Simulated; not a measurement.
**C2H2O (oxirene) at r2SCAN0/STO-3G**

Aim: the electronic atomisation energy of C2H2O (oxirene) at r2SCAN0/STO-3G, from 4 runs. 

The calculation is run with an electronic-structure code.

53 further runs of the same task are left out: 2 that didn't finish, 51 set aside as unsound or not needed.

## 1. Starting point

The species is C2H2O (5 atoms), meant as a singlet with charge 0. As SMILES, `C1=CO1`. The shape is that of a PBE0-D4/def2-TZVP optimisation.

Bond lengths: C1–C2 1.260 Å, C1–O3 1.481 Å, C2–O3 1.480 Å, C1–H4 1.071 Å, C2–H5 1.071 Å. Angles: C1–C2–O3 64.8°, C2–C1–O3 64.8°, C1–O3–C2 50.4°, C1–C2–H5 162.0°, O3–C2–H5 133.2°, C2–C1–H4 162.0°, O3–C1–H4 133.2°.

## 2. A single-point energy at r2SCAN0/STO-3G

File job.yaml:

```yaml
crystal:
  periodic: [false, false, false]
  atoms:
    - {symbol: C, position_ang: [-0.550820, -0.179980, -0.281690]}
    - {symbol: C, position_ang: [0.460490, 0.413850, 0.178260]}
    - {symbol: O, position_ang: [0.401180, -1.038480, 0.459010]}
    - {symbol: H, position_ang: [-1.479160, -0.375050, -0.779730]}
    - {symbol: H, position_ang: [1.168330, 1.179640, 0.424140]}
basis:
  gaussian:
    orbitals: STO-3G
accuracy: high
hamiltonian:
  xc: {name: r2SCAN0}
```

On the command line:

```console
$ dft run job.yaml --threads 1 --pin off --max-ram 3480MiB --events-out events.jsonl --progress --plain --runs-dir runs
```

Log:

```text
Warning: RAYON_NUM_THREADS=1 ignored (pool sized by the plan → 1); use --threads N
Functional definition: r2SCAN0
  name "r2SCAN0"
  parameter a = 0.25
  parameter k0 = 0.174
  parameter k1 = 0.065
  parameter a1 = 4.9479
  exchange = (1 - a)*r2scan_x(k0 = k0, k1 = k1, a1 = a1) + a*exact_x
  correlation = r2scan_c
304 factors; integrals over basis functions are off by at most 3.9e-8 eV
mean field evaluation 1: about -4090.8389 eV, gradient 1.9e1 eV
mean field evaluation 2: about -4090.3204 eV, gradient 2.4e1 eV
mean field evaluation 4: about -4092.1608 eV, gradient 8.2e-2 eV
mean field evaluation 8: about -4092.1277 eV, gradient 3.0e-3 eV
mean field evaluation 16: about -4092.1277 eV, gradient 2.3e-8 eV
mean field -4092.12766716 eV, -150.3829180242 hartree, gradient 2.3e-8 eV, S^2 0.000000; 0 other end points of the search recorded, 0 dependent functions left out
reference -4092.12766740 eV, -150.3829180330 hartree; 11, 11 occupied and 6, 6 virtual orbitals, 304 factors
Total energy: -4092.12766740 eV, -150.3829180330 hartree
```

Wall time 2 s (1 thread of Arm Neoverse V1, shared host); peak memory 0.13 GiB.

## 3. The C atom, same level

File input.yaml:

```yaml
crystal:
  periodic: [false, false, false]
  atoms:
    - {symbol: C, position_ang: [0.000000, 0.000000, 0.000000]}
basis:
  gaussian:
    orbitals: STO-3G
magnetization:
  spin_polarized: true
  initial_magnetization: 2
hamiltonian:
  xc: {name: r2SCAN0}
accuracy: high
```

Run the same way, it converges to -37.33469 Eh (log not shown).

## 4. The H atom

File job.yaml:

```yaml
crystal:
  periodic: [false, false, false]
  atoms:
    - {symbol: H, position_ang: [0.000000, 0.000000, 0.000000]}
basis:
  gaussian:
    orbitals: STO-3G
accuracy: high
hamiltonian:
  xc: {name: r2SCAN0}
magnetization:
  spin_polarized: true
  initial_magnetization: 1
```

Run the same way, it converges to -0.46649 Eh (log not shown).

## 5. The O atom at the same level

File molecule.yaml:

```yaml
crystal:
  periodic: [false, false, false]
  atoms:
    - {symbol: O, position_ang: [0.000000, 0.000000, 0.000000]}
basis:
  gaussian:
    orbitals: STO-3G
accuracy: high
magnetization:
  spin_polarized: true
  initial_magnetization: 2
hamiltonian:
  xc: {name: r2SCAN0}
total_charge: 0
```

Run the same way, it converges to -74.02298 Eh (log not shown).

## 6. What came out

Level: r2SCAN0/STO-3G.

```
                     quantity          value
       molecule: total energy  -150.38292 Eh
         C atom: total energy   -37.33469 Eh
                 C atom: ⟨S²⟩          2.000
         H atom: total energy    -0.46649 Eh
                 H atom: ⟨S²⟩          0.750
         O atom: total energy   -74.02298 Eh
                 O atom: ⟨S²⟩          2.000
electronic atomisation energy      20.615 eV
```

**Reading.** Taking the molecule apart into free atoms costs 20.61 eV (475 kcal/mol), before zero-point energy and without spin-orbit coupling. In a minimal basis such a difference can be off by several eV, whatever the method.
